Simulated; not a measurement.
# YMg: the cost of one run

Computed with an electronic-structure code (DFT PBE, scalar-relativistic, plane waves, PAW, unless a step's input says otherwise).

## Step 1: The system as given

Symmetry: R-3m, No. 166, trigonal system. Conventional cell: a = 3.467 Å, b = 3.467 Å, c = 16.627 Å, α = 90.00°, β = 90.00°, γ = 120.00°. Y (site symmetry -3m) has 6 Mg at 3.42 Å and 6 Y at 3.47 Å as nearest neighbours. Mg (site symmetry -3m) is surrounded by 6 Y at 3.42 Å and 6 Mg at 3.47 Å.

Coordinates:

```
CELL_PARAMETERS angstrom
-1.73343 -5.00398 5.54235
3.46686 4.00318 5.54235
-6.93371 4.00318 5.54235
ATOMIC_POSITIONS crystal
Y 0.33333 0.66667 0.50000
Y 0.00000 0.66667 0.83333
Y 0.66667 0.66667 0.16667
Y 0.33333 0.00000 0.16667
Y 0.00000 0.00000 0.50000
Y 0.66667 0.00000 0.83333
Y 0.33333 0.33333 0.83333
Y 0.00000 0.33333 0.16667
Y 0.66667 0.33333 0.50000
Mg 0.66667 0.00000 0.33333
Mg 0.33333 0.00000 0.66667
Mg 0.00000 0.00000 0.00000
Mg 0.66667 0.33333 0.00000
Mg 0.33333 0.33333 0.33333
Mg 0.00000 0.33333 0.66667
Mg 0.66667 0.66667 0.66667
Mg 0.33333 0.66667 0.00000
Mg 0.00000 0.66667 0.33333
```

It goes back to an entry of the Materials Project, which need not be the stable form.

No relaxation comes first: the listed cell is the starting point.

## Step 2: The perfect supercell on the trajectory's mesh

Contents of input.yaml:

```yaml
crystal:
  lattice:
    - [-1.7334278275, -5.0039751142, 5.5423470155]
    - [3.466855655, 4.0031800913, 5.5423470155]
    - [-6.93371131, 4.0031800913, 5.5423470155]
  atoms:
    - { symbol: "Y", position: [0.3333333333, 0.6666666667, 0.5] }
    - { symbol: "Y", position: [0.0, 0.6666666667, 0.8333333333] }
    - { symbol: "Y", position: [0.6666666667, 0.6666666667, 0.1666666667] }
    - { symbol: "Y", position: [0.3333333333, 0.0, 0.1666666667] }
    - { symbol: "Y", position: [0.0, 1.0, 0.5] }
    - { symbol: "Y", position: [0.6666666667, 1.0, 0.8333333333] }
    - { symbol: "Y", position: [0.3333333333, 0.3333333333, 0.8333333333] }
    - { symbol: "Y", position: [0.0, 0.3333333333, 0.1666666667] }
    - { symbol: "Y", position: [0.6666666667, 0.3333333333, 0.5] }
    - { symbol: Mg, position: [0.6666666667, 0.0, 0.3333333333] }
    - { symbol: Mg, position: [0.3333333333, 0.0, 0.6666666667] }
    - { symbol: Mg, position: [0.0, 0.0, 0.0] }
    - { symbol: Mg, position: [0.6666666667, 0.3333333333, 0.0] }
    - { symbol: Mg, position: [0.3333333333, 0.3333333333, 0.3333333333] }
    - { symbol: Mg, position: [0.0, 0.3333333333, 0.6666666667] }
    - { symbol: Mg, position: [0.6666666667, 0.6666666667, 0.6666666667] }
    - { symbol: Mg, position: [0.3333333333, 0.6666666667, 0.0] }
    - { symbol: Mg, position: [0.0, 0.6666666667, 0.3333333333] }
  symmetry: { detect: false }
basis:
  ecutwfc: 420
kpoints:
  mp_grid: { grid: [2, 2, 2], shift: [0.5, 0.5, 0.5] }
hamiltonian:
  xc: pbe
scf:
  occupations: { method: gaussian, width: 0.1 }
output:
  forces: true
  stress: true
  eigenvalues: true
```

Run with:

```
> dft run input.yaml --threads 4 --pin off --max-ram 5120MiB --backend cpu --events-out ev --progress --plain --runs-dir out
```

**Question.** How long does this run take on 4 threads of Arm Neoverse V1, shared host, and how much memory does it need?

About 8.6 s, with a peak of 1.3 GiB.
